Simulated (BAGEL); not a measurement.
**SiHOF2 (SMILES O[Si](F)F): UHF/STO-3G (density fitting with qzvpp-jkfit)**

Aim: the vertical doublet–quartet gap of SiHOF2 at UHF/STO-3G (density fitting with qzvpp-jkfit), from 2 runs. 

The results are computed with BAGEL 1.2.2.

3 further runs of the same task are left out: 2 that didn't finish, 1 set aside as unsound or not needed.

## Step 1: The molecule

SiHOF2: 5 atoms, total charge 0, spin state doublet. As SMILES, `O[Si](F)F`. Geometry: relaxed at PBE0-D4/def2-TZVP. This is one conformer, not always the lowest.

Bond lengths: O1–Si2 1.627 Å, Si2–F3 1.584 Å, Si2–F4 1.592 Å, O1–H5 0.959 Å. Angles: O1–Si2–F3 105.6°, O1–Si2–F4 111.0°, F3–Si2–F4 107.4°, Si2–O1–H5 118.5°.

## Step 2: The energy at UHF/STO-3G (density fitting with qzvpp-jkfit)

input.json

```json
{ "bagel" : [

{
  "title" : "molecule",
  "basis" : "sto-3g",
  "df_basis" : "qzvpp-jkfit",
  "angstrom" : true,
  "geometry" : [
    { "atom" : "O", "xyz" : [       0.144800,       1.087900,      -0.214100 ] },
    { "atom" : "Si", "xyz" : [      -0.086900,      -0.365800,       0.478600 ] },
    { "atom" : "F", "xyz" : [       1.362100,      -0.934000,       0.772500 ] },
    { "atom" : "F", "xyz" : [      -0.797000,      -1.371300,      -0.531000 ] },
    { "atom" : "H", "xyz" : [      -0.623100,       1.583200,      -0.506000 ] }
  ]
},

{
  "title" : "uhf",
  "nopen" : 1
},

{
  "title" : "print",
  "file" : "orbitals.molden",
  "orbitals" : true
}

]}
```

The run is started by

```
$ BAGEL_NUM_THREADS=1 BAGEL input.json > input.out
```

Standard output:

```text
* using 1 threads per process

  ===============================================================
  ===============================================================

  *** Geometry ***

  { "atom" : "O", "xyz" : [      0.273632,      2.055833,     -0.404590 ] },
  { "atom" : "Si", "xyz" : [     -0.164217,     -0.691262,      0.904423 ] },
  { "atom" : "F", "xyz" : [      2.573996,     -1.765004,      1.459813 ] },
  { "atom" : "F", "xyz" : [     -1.506112,     -2.591381,     -1.003445 ] },
  { "atom" : "H", "xyz" : [     -1.177488,      2.991814,     -0.956201 ] },

  Number of auxiliary basis functions:      377

  Since a DF basis is specified, we compute 2- and 3-index integrals:
    o Being stored without compression. Storage requirement is 0.002 GB

  Number of basis functions:       25
  Number of electrons      :       41

    * METHOD: MOLECULE                             0.08

  *** Open-shell HF ***

  === Nuclear Repulsion ===
   177.1092874615

      * DIIS with orbital gradients will be used.

  === UHF iteration (sto-3g) ===
      0       -555.99137676          0.04028255           0.02
      1       -556.09824161          0.00803416           0.02
      2       -556.10369949          0.00225221           0.02
      3       -556.10436734          0.00083014           0.02
      4       -556.10455334          0.00021246           0.02
      5       -556.10456836          0.00008469           0.02
      6       -556.10457284          0.00003640           0.02
      7       -556.10457374          0.00001695           0.02
      8       -556.10457396          0.00000219           0.02
      9       -556.10457397          0.00000104           0.02
     10       -556.10457397          0.00000054           0.02
     11       -556.10457397          0.00000017           0.02
     12       -556.10457397          0.00000006           0.02
     13       -556.10457397          0.00000002           0.02
     14       -556.10457397          0.00000001           0.02
    * SCF iteration converged.

    * S^2 (UHF) is 0.7579

    * Permanent dipole moment:
           (    0.790605,    -0.330550,    -0.352149) a.u.

    * METHOD: UHF                                  0.32

    * METHOD: PRINT                                0.00

  ===============================================================
```

Wall time 0.56 s (1 thread of Arm Neoverse V2, shared host).

## Step 3: The quartet at the same level

input.json, as its differences from that of step 2:

```diff
@@ -16,12 +16,5 @@
 
-{
-  "title" : "uhf",
-  "nopen" : 1
-},
+{ "title" : "uhf", "nopen" : 3 },
 
-{
-  "title" : "print",
-  "file" : "orbitals.molden",
-  "orbitals" : true
-}
+{ "title" : "print", "file" : "orbitals.molden", "orbitals" : true }
```

The run is started by

```
$ BAGEL_NUM_THREADS=1 BAGEL input.json > input.out
```

Standard output:

```text
* using 1 threads per process

  ===============================================================
  ===============================================================

  *** Geometry ***

  { "atom" : "O", "xyz" : [      0.273632,      2.055833,     -0.404590 ] },
  { "atom" : "Si", "xyz" : [     -0.164217,     -0.691262,      0.904423 ] },
  { "atom" : "F", "xyz" : [      2.573996,     -1.765004,      1.459813 ] },
  { "atom" : "F", "xyz" : [     -1.506112,     -2.591381,     -1.003445 ] },
  { "atom" : "H", "xyz" : [     -1.177488,      2.991814,     -0.956201 ] },

  Number of auxiliary basis functions:      377

  Since a DF basis is specified, we compute 2- and 3-index integrals:
    o Being stored without compression. Storage requirement is 0.002 GB

  Number of basis functions:       25
  Number of electrons      :       41

    * METHOD: MOLECULE                             0.07

  *** Open-shell HF ***

  === Nuclear Repulsion ===
   177.1092874615

      * DIIS with orbital gradients will be used.

  === UHF iteration (sto-3g) ===
      0       -555.60949269          0.03143720           0.02
      1       -555.71807048          0.00943463           0.02
      2       -555.73166758          0.00284304           0.02
      3       -555.73526024          0.00157963           0.02
      4       -555.73712496          0.00062192           0.02
      5       -555.73746320          0.00028812           0.02
      6       -555.73752214          0.00016082           0.02
      7       -555.73753327          0.00012393           0.02
      8       -555.73754033          0.00010380           0.02
      9       -555.73754892          0.00007034           0.02
     10       -555.73755320          0.00004098           0.02
     11       -555.73755486          0.00001965           0.02
     12       -555.73755532          0.00000948           0.02
     13       -555.73755543          0.00000509           0.02
     14       -555.73755545          0.00000312           0.02
     15       -555.73755546          0.00000152           0.02
     16       -555.73755547          0.00000068           0.02
     17       -555.73755547          0.00000051           0.02
     18       -555.73755547          0.00000039           0.02
     19       -555.73755547          0.00000029           0.02
     20       -555.73755547          0.00000013           0.02
     21       -555.73755547          0.00000007           0.02
     22       -555.73755547          0.00000004           0.02
     23       -555.73755547          0.00000003           0.02
     24       -555.73755547          0.00000001           0.02
     25       -555.73755547          0.00000001           0.02
    * SCF iteration converged.

    * S^2 (UHF) is 3.7569

    * Permanent dipole moment:
           (    0.404016,    -0.702648,    -0.355157) a.u.

    * METHOD: UHF                                  0.52

    * METHOD: PRINT                                0.00

  ===============================================================
```

It took 0.76 s on 1 thread of Arm Neoverse V2, shared host.

## Step 4: Summary of results

At UHF/STO-3G (density fitting with qzvpp-jkfit):

| quantity | value |
| --- | --- |
| doublet: total energy | -556.10457 Eh |
| doublet: dipole moment | 2.35 D |
| doublet: ⟨S²⟩ | 0.758 |
| quartet: total energy | -555.73756 Eh |
| quartet: dipole moment | 2.25 D |
| quartet: ⟨S²⟩ | 3.757 |
| vertical energy of the quartet above the doublet | 9.987 eV |

What this shows: At this shape the quartet lies 9.99 eV (230 kcal/mol) above the doublet. In a minimal basis such a difference can be off by several eV, whatever the method.
